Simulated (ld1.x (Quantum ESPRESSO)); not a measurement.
# An RRKJ potential for technetium, from input to tests

Aim: build the potential from the settings below, then test how well it stands in for the atom: other configurations, scattering, ghost states and the plane-wave cutoff that it needs.

Program: ld1.x (Quantum ESPRESSO) 7.5. Reference atom: PBEsol, scalar-relativistic, spherical and spin-unpolarised. All values are calculated.

## (1) Settings

Typed settings, in words:

```json
{
  "element": "technetium (Tc, Z = 43)",
  "type": "norm-conserving RRKJ (Kleinman–Bylander form)",
  "frozen core": "[Ar] 3d10",
  "valence charge": "15",
  "reference configuration": "4s2 4p6 4d5 5s2 5p0",
  "partial waves": "4s (bound): rc 1.45 bohr; 4p (bound): rc 0.86 bohr; 4d (bound): rc 1.65 bohr",
  "occupied shells without a wave": "5s",
  "local potential": "the d channel",
  "core correction": "a·sin(br)/r model core inside 0.65 bohr"
}
```

The nodes and maxima of the atom's own shells, from an earlier all-electron run, set the scale for the radii.

All-electron outer shells of the reference configuration (PBEsol, scalar-relativistic, ld1.x):

| shell | level (eV) | outermost node (bohr) | outermost maximum (bohr) |
| --- | --- | --- | --- |
| 3p | -415.70 | 0.16 | 0.36 |
| 3d | -249.88 | – | 0.31 |
| 4s | -73.32 | 0.50 | 0.95 |
| 4p | -45.30 | 0.51 | 1.03 |
| 4d | -6.67 | 0.50 | 1.27 |
| 5s | -5.08 | 1.28 | 2.72 |
| 5p | -1.38 | 1.45 | 3.63 |

## (2) The generation run

Contents of Tc.in:

```
 &input
   title='Tc', zed=43., rel=1, dft='PBESOL', iswitch=3,
   config='[Kr] 4d5 5s2 5p0',
   nld=3, rlderiv=1.80, eminld=-7.0, emaxld=5.0, deld=0.02
 /
 &inputp
   pseudotype=2, tm=.false., lloc=2,
   nlcc=.true., rcore=0.65,
   file_pseudopw='Tc.UPF', file_wfcaegen='ae.wfc', file_wfcncgen='nc.wfc', file_beta='beta', file_chi='chi'
 /
3
4S  1  0   2.00   0.00  1.45  1.45  0.0
4P  2  1   6.00   0.00  0.86  0.86  0.0
4D  3  2   5.00   0.00  1.65  1.65  0.0
 &test
   configts(1)='4s2 4p6 4d5 5s2 5p0'
 /
```

Command:

```
$ ld1.x < Tc.in > Tc.out
```

Output in Tc.out (without the banner and most projector matrices):

```text
     Program LD1 v.7.5
     --------------------------- All-electron run ----------------------------

     Tc
     scalar relativistic calculation

     atomic number is 43.00
     dft =PBESOL   lsd =0 sic =0 latt =0  beta=0.20 tr2=1.0E-14
     Exchange-correlation= PBESOL
                           (   1   4  10   8   0   0   0)
     mesh =1231 r(mesh) = 100.86670 a.u. xmin = -7.00 dx = 0.01250
     1 Ry =  13.60569312 eV, c = 137.03599908

     n l     nl                  e(Ry)          e(Ha)          e(eV)
     1 0     1S 1( 2.00)     -1532.8867      -766.4433    -20855.9854
     2 0     2S 1( 2.00)      -218.7148      -109.3574     -2975.7670
     2 1     2P 1( 6.00)      -195.7862       -97.8931     -2663.8070
     3 0     3S 1( 2.00)       -38.0781       -19.0391      -518.0796
     3 1     3P 1( 6.00)       -30.5531       -15.2766      -415.6966
     4 0     4S 1( 2.00)        -5.3886        -2.6943       -73.3158
     4 1     4P 1( 6.00)        -3.3295        -1.6647       -45.3001
     3 2     3D 1(10.00)       -18.3662        -9.1831      -249.8845
     4 2     4D 1( 5.00)        -0.4903        -0.2451        -6.6704
     5 0     5S 1( 2.00)        -0.3735        -0.1867        -5.0812
     5 1     5P 1( 0.00)        -0.1013        -0.0506        -1.3779

     final scf error:  9.6E-15 reached in  29 iterations

     Etot =   -8566.688916 Ry,   -4283.344458 Ha, -116555.740468 eV

     Ekin =    8845.121608 Ry,    4422.560804 Ha,  120344.010230 eV
     Encl =  -20650.649964 Ry,  -10325.324982 Ha, -280966.406202 eV
     Eh   =    3490.699331 Ry,    1745.349665 Ha,   47493.383882 eV
     Exc  =    -251.859890 Ry,    -125.929945 Ha,   -3426.728378 eV

     normalization and overlap integrals

     s(1S/1S) =  1.000000  <r> =   0.0343  <r2> =    0.0016  r(max) =   0.0224
     s(2S/2S) =  1.000000  <r> =   0.1497  <r2> =    0.0264  r(max) =   0.1257
     s(2P/2P) =  1.000000  <r> =   0.1304  <r2> =    0.0208  r(max) =   0.1004
     s(3S/3S) =  1.000000  <r> =   0.4157  <r2> =    0.1979  r(max) =   0.3730
     s(3P/3P) =  1.000000  <r> =   0.4166  <r2> =    0.2019  r(max) =   0.3638
     s(4S/4S) =  1.000000  <r> =   1.0573  <r2> =    1.2672  r(max) =   0.9525
     s(4P/4P) =  1.000000  <r> =   1.1723  <r2> =    1.5762  r(max) =   1.0266
     s(3D/3D) =  1.000000  <r> =   0.3991  <r2> =    0.1912  r(max) =   0.3131
     s(4D/4D) =  1.000000  <r> =   1.7251  <r2> =    3.6689  r(max) =   1.2697
     s(5S/5S) =  1.000000  <r> =   3.2806  <r2> =   12.3560  r(max) =   2.7218
     s(5P/5P) =  1.000000  <r> =   4.7108  <r2> =   26.2668  r(max) =   3.6284

     ------------------------ End of All-electron run ------------------------

     --------------------- Generating NC pseudopotential ---------------------

      Generating local pot.: lloc=2, matching radius rcloc =   1.6500

      Computing core charge for nlcc:

       r > 0.65 : true rho core
       r < 0.65 : rho core = a sin(br)/r    a=  39.73  b=   4.09

      Integrated core pseudo-charge :  10.24

      Wfc   4S  rcut= 1.439  Estimated cut-off energy=       63.67 Ry
      This function has    0 nodes for 0 < r <    1.439

      Wfc   4P  rcut= 0.851  Estimated cut-off energy=      233.76 Ry
      This function has    0 nodes for 0 < r <    0.851

     ------------------- End of pseudopotential generation -------------------

     [... the all-electron block is printed once more ...]


     Computing logarithmic derivative in   1.79063
     Computing logarithmic derivative in   1.79063
     Computing the partial wave expansion
     R is outside the sphere for l=    0 j= 0.00
     R is outside the sphere for l=    1 j= 0.00
       no projector for channel:   2

     ---------------------- Testing the pseudopotential ----------------------

     Tc
     scalar relativistic calculation

     atomic number is 43.00   valence charge is 15.00
     dft =PBESOL   lsd =0 sic =0 latt =0  beta=0.20 tr2=1.0E-14
     mesh =1231 r(mesh) = 100.86670 xmin = -7.00 dx = 0.01250

     n l     nl             e AE (Ry)        e PS (Ry)    De AE-PS (Ry)
     1 0     4S   1( 2.00)       -5.38861       -5.38861       -0.00000
     2 1     4P   1( 6.00)       -3.32950       -3.32950        0.00000
     3 2     4D   1( 5.00)       -0.49027       -0.49027        0.00000
     2 0     5S   1( 2.00)       -0.37346       -0.37265       -0.00082
     3 1     5P   1( 0.00)       -0.10128       -0.10154        0.00026

     eps = 2.9E-15  iter = 20

     Etot =   -8566.688916 Ry,   -4283.344458 Ha, -116555.740468 eV
     Etotps =  -184.775095 Ry,     -92.387547 Ha,   -2513.993233 eV

     Ekin =      55.098358 Ry,      27.549179 Ha,     749.651354 eV
     Encl =    -335.765213 Ry,    -167.882606 Ha,   -4568.318444 eV
     Ehrt =     132.006956 Ry,      66.003478 Ha,    1796.046139 eV
     Ecxc =     -43.293685 Ry,     -21.646842 Ha,    -589.040588 eV
     (Ecc =     -23.212574 Ry,     -11.606287 Ha,    -315.823162 eV)
     Epseu=       7.178488 Ry,       3.589244 Ha,      97.668305 eV

     ---------------------- End of pseudopotential test ----------------------
```

It took 2.9 s on 1 thread of Intel Xeon Platinum 8488C, shared host. (Generation and the later configuration tests together.)

Partial waves on a coarse radial grid (AE all-electron, PS pseudo):

```
r (bohr)    4s AE   4s PS    4d AE   4d PS
   0.082   0.3590  0.0249  -0.1033  0.0014
   0.165   0.0742  0.0647  -0.3029  0.0113
   0.248  -0.4793  0.1307  -0.3853  0.0368
   0.330  -0.6106  0.2275  -0.3322  0.0815
   0.413  -0.3845  0.3564  -0.1928  0.1475
   0.495  -0.0065  0.5067  -0.0189  0.2305
   0.578   0.3836  0.6687   0.1607  0.3268
   0.660   0.7019  0.8227   0.3233  0.4265
   0.742   0.9288  0.9546   0.4625  0.5230
   0.825   1.0668  1.0524   0.5766  0.6104
   0.908   1.1270  1.1064   0.6641  0.6827
   0.990   1.1274  1.1148   0.7266  0.7371
   1.072   1.0861  1.0829   0.7685  0.7744
   1.155   1.0171  1.0188   0.7933  0.7966
   1.238   0.9322  0.9345   0.8038  0.8054
   1.320   0.8415  0.8423   0.8030  0.8037
   1.402   0.7498  0.7499   0.7936  0.7938
   1.485   0.6603  0.6603   0.7776  0.7776
   1.568   0.5764  0.5764   0.7567  0.7567
   1.650   0.5006  0.5006   0.7327  0.7327
   1.733   0.4314  0.4314   0.7061  0.7061
   1.815   0.3707  0.3707   0.6785  0.6785
   1.898   0.3166  0.3166   0.6497  0.6497
   1.980   0.2701  0.2701   0.6211  0.6211
   2.062   0.2296  0.2296   0.5927  0.5927
   2.145   0.1943  0.1943   0.5643  0.5643
```

[end of part 1 of 2]
